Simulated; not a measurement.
# Sn2C3: a trial structure relaxed

Aim: relax Sn2C3 from this start, V2O3 type (C2/c, No. 15), and see where it ends.

Method: DFT PBE, scalar-relativistic, plane waves, PAW.

**1. Starting point**

It takes space group C2/c (No. 15, monoclinic). The conventional cell has a = 10.080 Å, b = 5.857 Å, c = 6.490 Å, α = 90.00°, β = 122.98°, γ = 90.00°. Sn (site symmetry 1) is surrounded by 6 C at 2.25 to 2.45 Å. C (site symmetry 1) is surrounded by 4 Sn at 2.27 to 2.45 Å. C (site symmetry 2) is surrounded by 4 Sn at 2.25 to 2.42 Å.

Structure file:

```cif
data_structure
_symmetry_space_group_name_H-M 'C2/c'
_symmetry_Int_Tables_number 15
_cell_length_a 10.0796
_cell_length_b 5.8568
_cell_length_c 6.4896
_cell_angle_alpha 90.000
_cell_angle_beta 122.982
_cell_angle_gamma 90.000
_cell_volume 321.37
loop_
_atom_site_label
_atom_site_type_symbol
_atom_site_symmetry_multiplicity
_atom_site_Wyckoff_symbol
_atom_site_fract_x
_atom_site_fract_y
_atom_site_fract_z
_atom_site_occupancy
Sn1 Sn 8 f 0.90510 0.74100 0.95340 1
C1 C 8 f 0.84300 0.90500 0.23800 1
C2 C 4 e 0.00000 0.56700 0.75000 1
```

**2. Quick check of gap, pressure and forces**

Input file input.yaml:

```yaml
crystal:
  lattice:
    - [5.0397989408, -2.9284188252, 0.0]
    - [5.0397989408, 2.9284188252, 0.0]
    - [-3.5327956853, 0.0, 5.4437583635]
  atoms:
    - { symbol: Sn, position: [0.1641, 0.6461, 0.9534] }
    - { symbol: Sn, position: [0.3539, 0.8359, 0.5466] }
    - { symbol: Sn, position: [0.8359, 0.3539, 0.0466] }
    - { symbol: Sn, position: [0.6461, 0.1641, 0.4534] }
    - { symbol: C, position: [0.938, 0.748, 0.238] }
    - { symbol: C, position: [0.252, 0.062, 0.262] }
    - { symbol: C, position: [0.062, 0.252, 0.762] }
    - { symbol: C, position: [0.748, 0.938, 0.738] }
    - { symbol: C, position: [0.433, 0.567, 0.75] }
    - { symbol: C, position: [0.567, 0.433, 0.25] }
basis:
  ecutwfc: 420
kpoints:
  mp_grid: { grid: [4, 4, 4] }
hamiltonian:
  xc: pbe
scf:
  occupations: { method: gaussian, width: 0.1 }
  lower_state_search: "off"
output:
  forces: true
  stress: true
  eigenvalues: true
```

Started as:

```
$ dft run input.yaml --threads 1 --pin off --max-ram 2560MiB --backend cpu --events-out ev --progress --plain --runs-dir out
```

The log of the run, cut to the lines that bear on the results:

```text
[...]
SCF converged after 7 iterations
Free energy (F): -25581.406608 eV
[...]
E sigma→0 (E₀):  -25581.390121 eV
Entropy (-TS):   -0.032973 eV (-3.297 meV/atom)
Fermi energy:    8.695963 eV
[...]
--- Forces (eV/Å), atoms counted from 1 ---
  atom   1  Sn    -0.19362202     0.65577838    -0.62288188
  atom   2  Sn     0.19362202     0.65577838     0.62288188
  atom   3  Sn     0.19362202    -0.65577838     0.62288188
  atom   4  Sn    -0.19362202    -0.65577838    -0.62288188
  atom   5  C      0.42698172     0.05518291     0.29549198
  atom   6  C     -0.42698172     0.05518291    -0.29549198
  atom   7  C     -0.42698172    -0.05518291    -0.29549198
  atom   8  C      0.42698172    -0.05518291     0.29549198
[...]
--- Stress (GPa, compression-positive) ---
       -5.140041      -0.000000       0.587460
       -0.000000      -6.210598       0.000000
        0.587459       0.000000      -9.334962
  P = ⅓ Tr σ = -6.8952 GPa (-68.952 kbar)
--- Band table (eV; the first three rows and the last of 24) ---
[...]
```

Run time: 8.8 s. Hardware: 1 thread of Arm Neoverse V2, shared host; peak memory 0.46 GiB.

Read-out: pressure -6.9 GPa, largest force 0.92 eV/Å, gap on this mesh none (metal). With stress or forces this large, a rough relaxation on a coarse mesh goes ahead of the careful one.

**3. Coarse relaxation**

input.yaml: that of step 2 with these lines changed.

```diff
@@ -29 +29,6 @@
   eigenvalues: true
+relax:
+  adjacent_minimum: "off"
+  f_tol: 0.04
+  max_steps: 70
+  cell: { stress_tol: 0.4 }
```

Started as:

```
$ dft run input.yaml --threads 1 --pin off --max-ram 2560MiB --backend cpu --events-out ev --progress --plain --runs-dir out
```

The log of the run:

```text
Warning: RAYON_NUM_THREADS=1 ignored (pool sized by the plan → 1); use --threads N
Engine: dft, aarch64-unknown-linux-gnu
Pseudopotentials: kind: paw
Pseudopotential: Sn, paw, valence charge 14, recommended cutoff 420 eV (normal), Sn.paw
Pseudopotential: C, paw, valence charge 4, recommended cutoff 420 eV (normal), C.paw
Functional definition: PBE
  parameter kappa = 0.804
  parameter beta = 0.06672455060314922
  exchange = pbe_x(kappa = kappa, mu = beta*pi^2/3)
  correlation = pbe_c(beta = beta)
Crystal: 10 atoms, lattice volume = 160.685 Å³
Basis set: ecut = 420 eV, 3135 PW (Γ), exchange–correlation on 80×80×90 points (8 copies of the dense FFT grid, shifted against one another)
Bands: 50, of which v1, the nominal top of the filled ones, is band 40 counted from 1 (39 counted from 0)
Symmetry: 4 space group operations
Space group: C2/c (ITA 15), of the structure as read, at distance tolerance 5.4e-5 Å
k-points: 24 of 64
Non-local potential: Sn, projectors of the file, l = 0: 2, l = 1: 2, l = 2: 2, l = 3: 2
Non-local potential: C, projectors of the file, l = 0: 2, l = 1: 2, l = 2: 1
PAW form: soft (Blöchl's): semilocal exchange-correlation on the pseudo side does not see the compensation charge
PAW one-centre angular grid: Sn, 590 points (default); XC on 64 Gauss nodes
PAW one-centre angular grid: C, 110 points (default); XC on 64 Gauss nodes
Initial density: superposition of atomic densities (neutral atoms: chi_scale 0, normalization atom), corrected by the library's trained network
Initial wavefunctions: pseudopotential atomic-orbital guess
Functional: x = pbe(κ = 0.804, μ = 0.2195149727645171), c = pbe(β = 0.06672455060314922)
SCF iter   1: F=—  HF=-25581.416474 eV  |F-HF|=—  |Δ(HF+E_count)|=         —  Δρ=4.51e-3  dr2=3.26e-2  ethr=1.77e-3  ⟨swp⟩=6.8  Hψ=4811  notcnv=0  defer=4
preconditioner: auto → LDOS  [metal: Δε(μ)=0.013 eV  Ē_g=15.900 eV  σ=0.100 eV  W_gap=0.07  n_scr=38 (ndim 8)  ℏωp=26.2 eV  f_vac=0.012  D(μ)=6.40/eV (n_scr^D=58)  β→1.0]
SCF iter   2: F=—  HF=-25581.408428 eV  |F-HF|=—  |Δ(HF+E_count)|=   8.05e-3  Δρ=1.79e-3  dr2=6.42e-3  ethr=4.08e-5  ⟨swp⟩=2.0  Hψ=2354  notcnv=0  defer=18
SCF iter   3: F=—  HF=-25581.406849 eV  |F-HF|=—  |Δ(HF+E_count)|=   1.58e-3  Δρ=6.53e-4  dr2=8.90e-4  ethr=8.03e-6  ⟨swp⟩=2.0  Hψ=2105  notcnv=0  defer=18
SCF iter   4: F=—  HF=-25581.406629 eV  |F-HF|=—  |Δ(HF+E_count)|=   2.20e-4  Δρ=1.93e-4  dr2=6.05e-5  ethr=1.11e-6  ⟨swp⟩=2.0  Hψ=2078  notcnv=0  defer=18
SCF iter   5: F=—  HF=-25581.406607 eV  |F-HF|=—  |Δ(HF+E_count)|=   2.13e-5  Δρ=5.02e-5  dr2=3.94e-6  ethr=7.57e-8  ⟨swp⟩=2.7  Hψ=2139  notcnv=0  defer=18
SCF iter   6: F=—  HF=-25581.406608 eV  |F-HF|=—  |Δ(HF+E_count)|=   4.28e-7  Δρ=9.70e-6  dr2=1.31e-7  ethr=4.93e-9  ⟨swp⟩=3.0  Hψ=2339  notcnv=0  defer=18
SCF iter   7: F=-25581.406608 eV  HF=-25581.406608 eV  |F-HF|=4.33e-9  |Δ(HF+E_count)|=   8.55e-8  Δρ=2.62e-6  dr2=9.45e-9  ethr=1.25e-10  ⟨swp⟩=11.4  Hψ=5226  notcnv=0
SCF 1 converged in 7 iterations: F = -25581.406608 eV  dr2 = 9.45e-9
relax step   1: F+E_penalty+E_count = -25581.40660796 eV  Δ(F+E_penalty+E_count) = +0.000e0 eV  max|allowed force component| = 7.401e-1 eV/Å  Δτ_max = 0.0000 Å  P = -6.895 GPa  Ω = 160.685 Å³  (7 SCF iters, dr2 threshold 1.00e-7 eV, accepted)
Crystal: 10 atoms, lattice volume = 148.750 Å³
Basis set: ecut = 420 eV, 2915 PW (Γ), exchange–correlation on 80×80×90 points (8 copies of the dense FFT grid, shifted against one another)
Initial density: handed on by an earlier stage of this run
Initial wavefunctions: those handed on with the density
iter 1 solved again at ethr=9.66e-4 eV; its pass at ethr=3.10e-3 eV (dr2=7.73e-1 eV) is discarded
SCF iter   1: F=—  HF=-25582.455309 eV  |F-HF|=—  |Δ(HF+E_count)|=         —  Δρ=2.01e-2  dr2=7.77e-1  ethr=9.66e-4  ⟨swp⟩=2.2  Hψ=6443  notcnv=0
preconditioner: auto → Kerker (q_TF=auto, 2.460 Å⁻¹)  [metal: Δε(μ)=0.062 eV  Ē_g=16.169 eV  σ=0.100 eV  W_gap=0.31  n_scr=34 (ndim 8)  ℏωp=27.2 eV  f_vac=0.000  D(μ)=4.98/eV (n_scr^D=34)]
SCF iter   2: F=—  HF=-25582.360966 eV  |F-HF|=—  |Δ(HF+E_count)|=   9.43e-2  Δρ=1.06e-2  dr2=2.21e-1  ethr=9.66e-4  ⟨swp⟩=2.0  Hψ=1263  notcnv=0
SCF iter   3: F=—  HF=-25582.327766 eV  |F-HF|=—  |Δ(HF+E_count)|=   3.32e-2  Δρ=1.62e-3  dr2=6.09e-3  ethr=2.77e-4  ⟨swp⟩=2.0  Hψ=1604  notcnv=0
SCF iter   4: F=—  HF=-25582.328075 eV  |F-HF|=—  |Δ(HF+E_count)|=   3.09e-4  Δρ=5.25e-4  dr2=9.28e-4  ethr=7.61e-6  ⟨swp⟩=2.5  Hψ=1669  notcnv=0
SCF iter   5: F=—  HF=-25582.328096 eV  |F-HF|=—  |Δ(HF+E_count)|=   2.13e-5  Δρ=2.28e-4  dr2=1.23e-4  ethr=1.16e-6  ⟨swp⟩=2.4  Hψ=2096  notcnv=0
SCF iter   6: F=—  HF=-25582.328134 eV  |F-HF|=—  |Δ(HF+E_count)|=   3.75e-5  Δρ=7.06e-5  dr2=1.14e-5  ethr=1.53e-7  ⟨swp⟩=2.3  Hψ=1850  notcnv=0
SCF iter   7: F=-25582.328139 eV  HF=-25582.328139 eV  |F-HF|=5.54e-7  |Δ(HF+E_count)|=   5.32e-6  Δρ=1.94e-5  dr2=7.70e-7  ethr=1.25e-9  ⟨swp⟩=7.0  Hψ=5864  notcnv=0
SCF 2 converged in 7 iterations: F = -25582.328139 eV  dr2 = 7.70e-7
relax step   2: F+E_penalty+E_count = -25582.32813947 eV  Δ(F+E_penalty+E_count) = -9.215e-1 eV  max|allowed force component| = 3.040e-1 eV/Å  Δτ_max = 0.1444 Å  P = -0.741 GPa  Ω = 148.750 Å³  energy of the carried Pulay correction = +1.904e-2 eV  (7 SCF iters, dr2 threshold 1.00e-6 eV, accepted)
Crystal: 10 atoms, lattice volume = 145.696 Å³
Basis set: ecut = 420 eV, 2803 PW (Γ), exchange–correlation on 80×80×90 points (8 copies of the dense FFT grid, shifted against one another)
iter 1 solved again at ethr=4.64e-5 eV; its pass at ethr=3.10e-3 eV (dr2=3.72e-2 eV) is discarded
SCF iter   1: F=—  HF=-25582.452782 eV  |F-HF|=—  |Δ(HF+E_count)|=         —  Δρ=7.43e-3  dr2=3.72e-2  ethr=4.64e-5  ⟨swp⟩=2.3  Hψ=6750  notcnv=0
preconditioner: auto → Kerker (q_TF=auto, 2.469 Å⁻¹)  [metal: Δε(μ)=0.053 eV  Ē_g=16.192 eV  σ=0.100 eV  W_gap=0.29  n_scr=30 (ndim 8)  ℏωp=27.5 eV  f_vac=0.000  D(μ)=3.99/eV (n_scr^D=26)]
SCF iter   2: F=—  HF=-25582.446760 eV  |F-HF|=—  |Δ(HF+E_count)|=   6.02e-3  Δρ=4.02e-3  dr2=1.16e-2  ethr=4.64e-5  ⟨swp⟩=1.0  Hψ=1200  notcnv=0
SCF iter   3: F=—  HF=-25582.446139 eV  |F-HF|=—  |Δ(HF+E_count)|=   6.21e-4  Δρ=5.63e-4  dr2=5.83e-4  ethr=1.45e-5  ⟨swp⟩=2.3  Hψ=2169  notcnv=0
SCF iter   4: F=—  HF=-25582.446162 eV  |F-HF|=—  |Δ(HF+E_count)|=   2.34e-5  Δρ=1.48e-4  dr2=5.50e-5  ethr=7.29e-7  ⟨swp⟩=3.0  Hψ=2311  notcnv=0
SCF iter   5: F=—  HF=-25582.446176 eV  |F-HF|=—  |Δ(HF+E_count)|=   1.36e-5  Δρ=5.16e-5  dr2=6.16e-6  ethr=6.88e-8  ⟨swp⟩=2.9  Hψ=2182  notcnv=0
SCF iter   6: F=-25582.446178 eV  HF=-25582.446178 eV  |F-HF|=1.42e-8  |Δ(HF+E_count)|=   1.85e-6  Δρ=1.72e-5  dr2=6.93e-7  ethr=1.25e-9  ⟨swp⟩=8.0  Hψ=5264  notcnv=0
SCF 3 converged in 6 iterations: F = -25582.446178 eV  dr2 = 6.93e-7
relax step   3: F+E_penalty+E_count = -25582.44617785 eV  Δ(F+E_penalty+E_count) = -1.180e-1 eV  max|allowed force component| = 2.300e-1 eV/Å  Δτ_max = 0.0691 Å  P = +0.342 GPa  Ω = 145.696 Å³  energy of the carried Pulay correction = +2.415e-2 eV  (6 SCF iters, dr2 threshold 1.00e-6 eV, accepted)
Crystal: 10 atoms, lattice volume = 145.832 Å³
Basis set: ecut = 420 eV, 2795 PW (Γ), exchange–correlation on 80×80×90 points (8 copies of the dense FFT grid, shifted against one another)
iter 1 solved again at ethr=1.26e-5 eV; its pass at ethr=3.10e-3 eV (dr2=1.01e-2 eV) is discarded
SCF iter   1: F=—  HF=-25582.464416 eV  |F-HF|=—  |Δ(HF+E_count)|=         —  Δρ=2.71e-3  dr2=1.01e-2  ethr=1.26e-5  ⟨swp⟩=2.4  Hψ=5765  notcnv=0
preconditioner: auto → Kerker (q_TF=auto, 2.468 Å⁻¹)  [metal: Δε(μ)=0.104 eV  Ē_g=16.195 eV  σ=0.100 eV  W_gap=0.48  n_scr=32 (ndim 8)  ℏωp=27.5 eV  f_vac=0.000  D(μ)=3.23/eV (n_scr^D=14)]
SCF iter   2: F=—  HF=-25582.462611 eV  |F-HF|=—  |Δ(HF+E_count)|=   1.81e-3  Δρ=1.41e-3  dr2=2.90e-3  ethr=1.26e-5  ⟨swp⟩=1.4  Hψ=1554  notcnv=0
preconditioner: auto → Resta (q_TF=auto, 2.468 Å⁻¹)  ε∞=3.9  [insulator: Δε(μ)=0.110 eV  Ē_g=16.195 eV  σ=0.100 eV  W_gap=0.50  n_scr=32 (ndim 8)  ℏωp=27.5 eV  f_vac=0.000  D(μ)=3.26/eV (n_scr^D=14)  ε∞_Penn≈3.9]
SCF iter   3: F=—  HF=-25582.462067 eV  |F-HF|=—  |Δ(HF+E_count)|=   5.43e-4  Δρ=2.14e-4  dr2=6.28e-5  ethr=3.63e-6  ⟨swp⟩=2.9  Hψ=2117  notcnv=0
SCF iter   4: F=—  HF=-25582.462061 eV  |F-HF|=—  |Δ(HF+E_count)|=   6.08e-6  Δρ=7.25e-5  dr2=6.73e-6  ethr=7.85e-8  ⟨swp⟩=2.1  Hψ=2208  notcnv=0
iter 5 did not close the SCF: its close was put off for the readings that it lacked (scf_convergence_deferred on its scf_iter line)
SCF iter   5: F=-25582.462063 eV  HF=-25582.462063 eV  |F-HF|=1.09e-7  |Δ(HF+E_count)|=   1.65e-6  Δρ=9.82e-6  dr2=1.34e-7  ethr=8.41e-9  ⟨swp⟩=3.0  Hψ=2244  notcnv=0
SCF iter   6: F=-25582.462063 eV  HF=-25582.462063 eV  |F-HF|=3.71e-9  |Δ(HF+E_count)|=   1.24e-7  Δρ=2.84e-6  dr2=1.08e-8  ethr=1.68e-10  ⟨swp⟩=3.1  Hψ=4477  notcnv=0
SCF 4 converged in 6 iterations: F = -25582.462063 eV  dr2 = 1.08e-8
relax step   4: F+E_penalty+E_count = -25582.46206316 eV  Δ(F+E_penalty+E_count) = -1.589e-2 eV  max|allowed force component| = 2.782e-2 eV/Å  Δτ_max = 0.0244 Å  P = +0.155 GPa  Ω = 145.832 Å³  energy of the carried Pulay correction = +2.392e-2 eV  (6 SCF iters, dr2 threshold 1.00e-6 eV, accepted)
Initial wavefunctions: pseudopotential atomic-orbital guess (no wavefunctions were taken with the density)
iter 1 solved again at ethr=4.70e-7 eV; its pass at ethr=3.10e-3 eV (dr2=3.76e-4 eV) is discarded
SCF iter   1: F=—  HF=-25582.449109 eV  |F-HF|=—  |Δ(HF+E_count)|=         —  Δρ=2.27e-4  dr2=1.04e-5  ethr=4.70e-7  ⟨swp⟩=3.0  Hψ=7594  notcnv=0
preconditioner: auto → Resta (q_TF=auto, 2.468 Å⁻¹)  ε∞=3.9  [insulator: Δε(μ)=0.109 eV  Ē_g=16.195 eV  σ=0.100 eV  W_gap=0.50  n_scr=32 (ndim 8)  ℏωp=27.5 eV  f_vac=0.000  D(μ)=3.31/eV (n_scr^D=14)  ε∞_Penn≈3.9]
SCF iter   2: F=—  HF=-25582.449146 eV  |F-HF|=—  |Δ(HF+E_count)|=   3.65e-5  Δρ=1.18e-4  dr2=2.40e-6  ethr=1.30e-8  ⟨swp⟩=2.1  Hψ=1749  notcnv=0
SCF iter   3: F=—  HF=-25582.449160 eV  |F-HF|=—  |Δ(HF+E_count)|=   1.47e-5  Δρ=1.58e-5  dr2=5.64e-8  ethr=3.00e-9  ⟨swp⟩=2.0  Hψ=1683  notcnv=0
iter 4 did not close the SCF: its close was put off for the readings that it lacked (scf_convergence_deferred on its scf_iter line)
SCF iter   4: F=-25582.449160 eV  HF=-25582.449160 eV  |F-HF|=3.06e-10  |Δ(HF+E_count)|=   2.45e-7  Δρ=9.18e-7  dr2=5.41e-10  ethr=7.05e-11  ⟨swp⟩=2.0  Hψ=1681  notcnv=0
iter 5 did not close the SCF: its close was put off for the readings that it lacked (scf_convergence_deferred on its scf_iter line)
SCF iter   5: F=-25582.449160 eV  HF=-25582.449160 eV  |F-HF|=7.28e-12  |Δ(HF+E_count)|=  4.29e-10  Δρ=1.77e-7  dr2=4.92e-11  ethr=1.00e-12  ⟨swp⟩=3.0  Hψ=2403  notcnv=0
SCF iter   6: F=-25582.449160 eV  HF=-25582.449160 eV  |F-HF|=1.82e-11  |Δ(HF+E_count)|=  1.09e-11  Δρ=3.88e-8  dr2=2.11e-12  ethr=1.00e-12  ⟨swp⟩=3.2  Hψ=3280  notcnv=0
SCF 5 converged in 6 iterations: F = -25582.449160 eV  dr2 = 2.11e-12
relax step   5: F+E_penalty+E_count = -25582.44916043 eV  Δ(F+E_penalty+E_count) = +1.290e-2 eV  max|allowed force component| = 2.446e-2 eV/Å  Δτ_max = 0.0000 Å  P = +0.081 GPa  Ω = 145.832 Å³  stress off target by 2.55e-1 GPa  SCF on the basis re-selected at this cell (its energy is not comparable with the rows above)  (6 SCF iters)
basis re-selected at this cell: Δ(F+E_penalty+E_count) = +1.290e-2 eV, ΔP = -0.074 GPa vs the last step (what re-selecting the basis moved, of the pressure what is left beyond the Pulay correction that the steps carried, after the strain that the cell walked since its last selection, with what the two solves' SCF thresholds leave and, on support functions, any second-order correction that the steps lacked; it is no measure of the basis error at this ecutwfc). This SCF's stress stands 2.55e-1 GPa from its target on what of the cell is left free (relax.cell.stress_tol is 4.00e-1 GPa) and its largest allowed force component is 2.45e-2 eV/Å (relax.f_tol is 4.00e-2 eV/Å): within both
SCF converged after 6 iterations
Free energy (F): -25582.449160 eV
Harris-Foulkes:  -25582.449160 eV  (|F-HF|=1.82e-11)
Internal energy: -25582.432615 eV  (E = F + TS)
E sigma→0 (E₀):  -25582.440888 eV
Entropy (-TS):   -0.016545 eV (-1.654 meV/atom)
Fermi energy:    10.201546 eV
--- Per-component energies (eV) ---
  E_band       = -237.140705
  E_kinetic    = 1245.307464
  E_local      = -3846.070624  (includes V_loc(G=0)·N_el)
  E_nonlocal   = 43.378886
  E_hartree    = 2265.609754
  E_xc         = -1802.781474
  E_vxc        = -722.864304  (∫ρ·V_xc dr)
  E_paw        = -17156.830648  (= ΣΔE_a)
  E_vpaw       = -1488.111636  (= ΣTr[D̂ρ^β])
  E_aug_tail   = 0.000025  (compensation charges beyond the density's cutoff)
  E_ewald      = -6331.045998
  E_smearing   = -0.016545  (= −TS)
  E_closure    = 0.000000  (closes the sum)
  Σ components = -25582.449160   (vs F -25582.449160, Δ=0.00e0)
--- Forces (eV/Å), atoms counted from 1 ---
  atom   1  Sn     0.00755589     0.01050626     0.02445832
  atom   2  Sn    -0.00755589     0.01050626    -0.02445832
  atom   3  Sn    -0.00755589    -0.01050626    -0.02445832
  atom   4  Sn     0.00755589    -0.01050626     0.02445832
  atom   5  C      0.01103989     0.00761291     0.00628091
  atom   6  C     -0.01103989     0.00761291    -0.00628091
  atom   7  C     -0.01103989    -0.00761291    -0.00628091
  atom   8  C      0.01103989    -0.00761291     0.00628091
  atom   9  C      0.00000000    -0.00273091     0.00000000
  atom  10  C      0.00000000     0.00273091     0.00000000
  max |Σ_I F_I| component: 0.00e0 eV/Å
--- Stress (GPa, compression-positive) ---
        0.250371      -0.000000       0.038464
       -0.000000       0.094215       0.000000
        0.038464       0.000000      -0.100937
  P = ⅓ Tr σ = 0.0812 GPa (0.812 kbar)
--- Band table (eV; the first three rows and the last of 24) ---
  k-point 0: bands = ["-10.8645", "-10.8641", "-10.7898", "-10.7897", "-10.7719", "-10.7713", "-10.7691", "-10.7635", "-10.7309", "-10.7307", "-10.6920", "-10.6772", "-10.6770", "-10.6760", "-10.6756", "-10.6705", "-10.6704", "-10.6434", "-10.6281", "-10.6278", "-3.7782", "0.2423", "0.3567", "0.3596", "1.4136", "1.4169", "2.0576", "2.2671", "4.5876", "5.0357", "5.0385", "5.8659", "6.6785", "6.6841", "6.7241", "9.9455", "9.9466", "10.5058", "10.5934", "10.5973", "10.6901", "10.6950", "10.8501", "10.8552", "12.8080", "13.8339", "14.1974", "15.8386", "16.8851", "16.8880"]
  k-point 1: bands = ["-10.8555", "-10.8552", "-10.8028", "-10.8027", "-10.7722", "-10.7717", "-10.7716", "-10.7635", "-10.7293", "-10.7293", "-10.6848", "-10.6845", "-10.6774", "-10.6756", "-10.6755", "-10.6584", "-10.6582", "-10.6557", "-10.6294", "-10.6291", "-3.4525", "-1.0279", "0.4299", "0.4312", "1.1584", "1.1618", "2.3245", "3.6173", "3.6188", "5.4455", "5.4465", "6.9079", "7.2668", "7.3123", "7.3189", "8.7451", "8.7459", "9.0711", "10.5490", "10.5524", "10.6110", "10.6114", "10.8911", "10.8986", "13.5174", "13.8321", "14.0425", "15.8492", "16.6484", "16.7876"]
  k-point 2: bands = ["-10.8331", "-10.8331", "-10.8330", "-10.8330", "-10.7678", "-10.7678", "-10.7482", "-10.7482", "-10.7481", "-10.7481", "-10.6832", "-10.6832", "-10.6830", "-10.6830", "-10.6670", "-10.6670", "-10.6387", "-10.6387", "-10.6384", "-10.6384", "-2.4992", "-2.4992", "0.7080", "0.7080", "0.7115", "0.7115", "2.7274", "2.7274", "5.8954", "5.8954", "6.6495", "6.6495", "6.6523", "6.6523", "8.2042", "8.2042", "9.2656", "9.2656", "9.2747", "9.2747", "10.7072", "10.7072", "10.7166", "10.7166", "13.8292", "13.8292", "14.5915", "14.5915", "16.1781", "16.1781"]
  k-point 23: bands = ["-10.8411", "-10.8411", "-10.8231", "-10.8231", "-10.7744", "-10.7744", "-10.7456", "-10.7456", "-10.7336", "-10.7336", "-10.6976", "-10.6976", "-10.6910", "-10.6910", "-10.6602", "-10.6602", "-10.6425", "-10.6425", "-10.6311", "-10.6311", "-2.3944", "-2.3944", "0.2690", "0.2690", "0.8352", "0.8352", "2.9859", "2.9859", "5.0507", "5.0507", "6.8442", "6.8442", "7.3174", "7.3174", "8.6704", "8.6704", "9.2219", "9.2219", "9.4879", "9.4879", "10.1064", "10.1064", "10.9863", "10.9863", "13.7757", "13.7757", "14.9866", "14.9866", "16.2242", "16.2242"]
--- Relaxed structure (4 steps of the walk, 4 accepted, 1 SCFs on fresh bases) ---
  F+E_penalty+E_count = -25582.44916043 eV   max|allowed force component| = 2.446e-2 eV/Å   (the final SCF, on the basis selected at the relaxed cell)
  cell:  # Å, volume = 145.8323 Å³
    - [5.049197412722586, -2.918852183397159, 0.08135556736545463]
    - [5.049197412722586, 2.918852183397159, 0.08135556736545463]
    - [-3.4515072898662282, 2.667489742121264e-18, 4.891928179063045]
  atoms:
    - { symbol: Sn, position: [0.13812289365039238, 0.6380032968375643, 0.9140516830080487] }
    - { symbol: Sn, position: [0.3619967031624356, 0.8618771063496076, 0.585948316991951] }
    - { symbol: Sn, position: [0.8618771063496077, 0.3619967031624357, 0.08594831699195117] }
    - { symbol: Sn, position: [0.6380032968375644, 0.13812289365039246, 0.41405168300804884] }
    - { symbol: C, position: [0.9592416018110005, 0.7500335705825135, 0.24966886629547028] }
    - { symbol: C, position: [0.2499664294174866, 0.040758398188999546, 0.25033113370452964] }
    - { symbol: C, position: [0.04075839818899957, 0.24996642941748665, 0.7503311337045296] }
    - { symbol: C, position: [0.7500335705825136, 0.9592416018110006, 0.7496688662954704] }
    - { symbol: C, position: [0.45955936076661463, 0.5404406392333854, 0.75] }
    - { symbol: C, position: [0.5404406392333853, 0.4595593607666145, 0.24999999999999997] }
```

Run time: 51 s. Hardware: 1 thread of Arm Neoverse V2, shared host; peak memory 0.48 GiB.

The steps of the relaxation:

```
step  E - E(step 1) (eV/cell)  largest force component (eV/Å)  pressure (GPa)  volume (Å³)
   1                   0.0000                          0.7401           -6.90       160.68
   2                  -0.9215                          0.3040           -0.74       148.75
   3                  -1.0396                          0.2300            0.34       145.70
   4                  -1.0555                          0.0278            0.15       145.83
   5                  -1.0426                          0.0245            0.08       145.83
```

Step 1 is the start. Step 5 repeats the geometry before it on a plane-wave basis chosen anew for that cell, so its energy need not be comparable with the rows above.

Lengths and angles in the start's conventional setting:

|  | before | after | change |
| --- | --- | --- | --- |
| a (Å) | 10.080 | 10.100 | +0.2 % |
| b (Å) | 5.857 | 5.838 | -0.3 % |
| c (Å) | 6.490 | 5.987 | -7.7 % |
| β (°) | 122.98 | 124.28 | +1.1 % |
| volume (Å³/atom) | 16.07 | 14.58 | -9.2 % |
| shortest distance (Å) | 2.252 | 2.232 | -0.9 % |
| space group (0.01 Å) | C2/c | C2/c | same |

Forces and stress were held to the start's 4 operations: a distortion of lower symmetry was not tested.

[end of part 1 of 2]
